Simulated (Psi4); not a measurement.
# GeF2 (SMILES [F][Ge][F]) at wB97X-V/def2-TZVPP

What is the energy change on altering one bond length of GeF2 at wB97X-V/def2-TZVPP? 

The results are computed with Psi4 1.11.

## 1. The system as given

The species is GeF2 (3 atoms), meant as a singlet with charge 0. SMILES: `[F][Ge][F]`. The coordinates come from a PBE0-D4/def2-TZVP relaxation.

Bond lengths: F1–Ge2 1.745 Å, Ge2–F3 1.745 Å. Angles: F1–Ge2–F3 97.2°.

## 2. The energy at wB97X-V/def2-TZVPP

Contents of run.py:

```python
import psi4

psi4.set_memory(1600000000)
psi4.set_num_threads(1)
psi4.core.set_output_file('f2ge.out', False)

mol = psi4.geometry("""
F     -0.675900    -1.101800    -0.497500
Ge     0.637500    -0.295200     0.320200
F      0.027600     1.332100     0.164100
symmetry c1
""")

psi4.set_options({
    'puream': True,
    'e_convergence': 1e-09,
    'd_convergence': 1e-08,
    'scf_type': 'pk',
    'dft_radial_points': 99,
    'dft_spherical_points': 590,
})

result, w = psi4.energy('wb97x-v/def2-TZVPP', molecule=mol, return_wfn=True)
print(f'wb97x-v/def2-TZVPP energy: {result:.10f} Eh')
```

On the command line:

```console
python run.py
```

f2ge.out:

```text
[...]
  Running in c1 symmetry.
[...]
  Nuclear repulsion =  191.062717603408373
[...]
  Multiplicity = 1
[...]
  Nalpha       = 25
  Nbeta        = 25
[...]
    Number of basis functions: 110
[...]
   @RKS iter   1: -2275.38723536054158   -2.81378e+00   2.60876e-02 DIIS/ADIIS
[...]
   @RKS iter  12: -2276.60067521505016    0.00000e+00   3.36080e-09 DIIS
[...]
    Orbital Energies [Eh]
    ---------------------
    Doubly Occupied:
       1A   -398.628584     2A    -49.871367     3A    -44.385211
       4A    -44.382786     5A    -44.381793     6A    -24.737325
       7A    -24.737308     8A     -6.378829     9A     -4.555881
      10A     -4.549491    11A     -4.545609    12A     -1.393401
      13A     -1.389581    14A     -1.380061    15A     -1.376766
      16A     -1.371798    17A     -1.287547    18A     -1.257288
      19A     -0.669968    20A     -0.568582    21A     -0.546787
      22A     -0.544497    23A     -0.517876    24A     -0.504866
      25A     -0.413258
[...]
  @RKS Final Energy: -2276.60067521505016
   => Energetics <=
    Nuclear Repulsion Energy =            191.0627176034083732
    One-Electron Energy =               -3554.3277313572043568
    Two-Electron Energy =                1163.3419182660659317
    DFT Exchange-Correlation Energy =     -76.8879610357589058
    Empirical Dispersion Energy =           0.0000000000000000
    VV10 Nonlocal Energy =                  0.2103813084386591
    Total Energy =                      -2276.6006752150501597
[...]
 Multipole Moments:
 ------------------------------------------------------------------------------------
     Multipole            Electronic (a.u.)      Nuclear  (a.u.)        Total (a.u.)
 ------------------------------------------------------------------------------------
 L = 1.  Multiply by 2.5417464519 to convert [e a0] to [Debye]
 Dipole X            :          2.9916221           -2.0857990            0.9058231
 Dipole Y            :         -1.1452177            0.7983941           -0.3468235
 Dipole Z            :          0.0000000            0.0000000            0.0000000
 Magnitude           :                                                    0.9699495
[...]
```

Standard output:

```text
wb97x-v/def2-TZVPP energy: -2276.6006752151 Eh
```

Run time: 44 s. Hardware: 1 thread of Intel Xeon Platinum 8259CL at 2.50GHz (Skylake/Cascade Lake), shared host; peak memory 0.68 GiB.

## 3. The distorted shape, same level

Contents of job.py:

```python
import psi4

psi4.set_memory(1600000000)
psi4.set_num_threads(1)
psi4.set_output_file('f2ge.out', False)

molecule = psi4.geometry("""
0 1
F
Ge 1 2.0065
F 2 1.744835 1 97.24433
units angstrom
symmetry c1
no_reorient
no_com
""")

options = {'puream': True, 'e_convergence': 1e-09, 'd_convergence': 1e-08, 'scf_type': 'pk', 'dft_radial_points': 99, 'dft_spherical_points': 590}
psi4.set_options(options)

result, w = psi4.energy('wb97x-v/def2-TZVPP', molecule=molecule, return_wfn=True)
print(f'wb97x-v/def2-TZVPP energy: {result:.10f} Eh')
for k, v in sorted(psi4.core.scalar_variables().items()):
    print(f'{k:45s} {v:18.10f}')
```

On the command line:

```console
python job.py
```

f2ge.out:

```text
[...]
  Running in c1 symmetry.
[...]
  Nuclear repulsion =  178.498674020333681
[...]
  Multiplicity = 1
[...]
  Nalpha       = 25
  Nbeta        = 25
[...]
    Number of basis functions: 110
[...]
   @RKS iter   1: -2275.38985111118745   -3.08094e+00   2.59066e-02 ADIIS/DIIS
[...]
   @RKS iter  12: -2276.57941821760187   -1.50067e-11   5.11483e-09 DIIS
[...]
    Orbital Energies [Eh]
    ---------------------
    Doubly Occupied:
       1A   -398.655581     2A    -49.897401     3A    -44.411071
       4A    -44.409264     5A    -44.407947     6A    -24.756001
       7A    -24.691225     8A     -6.402510     9A     -4.578998
      10A     -4.572979    11A     -4.569467    12A     -1.412914
      13A     -1.402655    14A     -1.402589    15A     -1.399868
      16A     -1.394948    17A     -1.289839    18A     -1.211327
      19A     -0.667944    20A     -0.552512    21A     -0.548321
      22A     -0.530814    23A     -0.469302    24A     -0.465640
      25A     -0.424783
[...]
  @RKS Final Energy: -2276.57941821760187
   => Energetics <=
    Nuclear Repulsion Energy =            178.4986740203336808
    One-Electron Energy =               -3528.8911443036986384
    Two-Electron Energy =                1150.4369502543631825
    DFT Exchange-Correlation Energy =     -76.8349837550426145
    Empirical Dispersion Energy =           0.0000000000000000
    VV10 Nonlocal Energy =                  0.2110855664426939
    Total Energy =                      -2276.5794182176018694
[...]
 Multipole Moments:
 ------------------------------------------------------------------------------------
     Multipole            Electronic (a.u.)      Nuclear  (a.u.)        Total (a.u.)
 ------------------------------------------------------------------------------------
 L = 1.  Multiply by 2.5417464519 to convert [e a0] to [Debye]
 Dipole X            :         -2.3837911            1.6758811           -0.7079100
 Dipole Y            :         -3.0239530            1.7296828           -1.2942702
 Dipole Z            :         -0.0000000            0.0000000           -0.0000000
 Magnitude           :                                                    1.4752193
[...]
```

Standard output:

```text
wb97x-v/def2-TZVPP energy: -2276.5794182176 Eh
CURRENT ENERGY                                  -2276.5794182176
CURRENT REFERENCE ENERGY                        -2276.5794182176
DD SOLVATION ENERGY                                 0.0000000000
DFT FUNCTIONAL TOTAL ENERGY                     -2276.5794182176
DFT TOTAL ENERGY                                -2276.5794182176
DFT VV10 ENERGY                                     0.2110855664
DFT XC ENERGY                                     -76.8349837550
GRID ELECTRONS ALPHA                               24.9999986299
GRID ELECTRONS BETA                                24.9999986299
GRID ELECTRONS TOTAL                               49.9999972599
NUCLEAR REPULSION ENERGY                          178.4986740203
ONE-ELECTRON ENERGY                             -3528.8911443037
PCM POLARIZATION ENERGY                             0.0000000000
PE ENERGY                                           0.0000000000
SCF ITERATION ENERGY                            -2276.5794182176
SCF ITERATIONS                                     12.0000000000
SCF TOTAL ENERGY                                -2276.5794182176
TWO-ELECTRON ENERGY                              1150.4369502544
XC GRID RADIAL POINTS                              99.0000000000
XC GRID SPHERICAL POINTS                          590.0000000000
XC GRID TOTAL POINTS                           167458.0000000000
```

Wall time 44 s (1 thread of Intel Xeon Platinum 8259CL at 2.50GHz (Skylake/Cascade Lake), shared host); peak memory 0.69 GiB.

## 4. What came out

Level: wB97X-V/def2-TZVPP.

| quantity | value |
| --- | --- |
| first shape: total energy | -2276.60068 Eh |
| first shape: dipole moment | 2.47 D |
| first shape: HOMO energy | -11.25 eV |
| first shape: LUMO energy | -0.44 eV |
| first shape: HOMO–LUMO gap | 10.81 eV |
| distorted shape: total energy | -2276.57942 Eh |
| distorted shape: dipole moment | 3.75 D |
| distorted shape: HOMO energy | -11.56 eV |
| distorted shape: LUMO energy | -0.98 eV |
| distorted shape: HOMO–LUMO gap | 10.58 eV |
| energy change with the F1–Ge2 bond stretched from 1.745 to 2.007 Å | 0.578 eV |

**Reading.** With the F1–Ge2 bond stretched from 1.745 to 2.007 Å the energy rises by 0.58 eV (13.3 kcal/mol). The first shape isn't relaxed at this level, so the change isn't measured from a minimum.
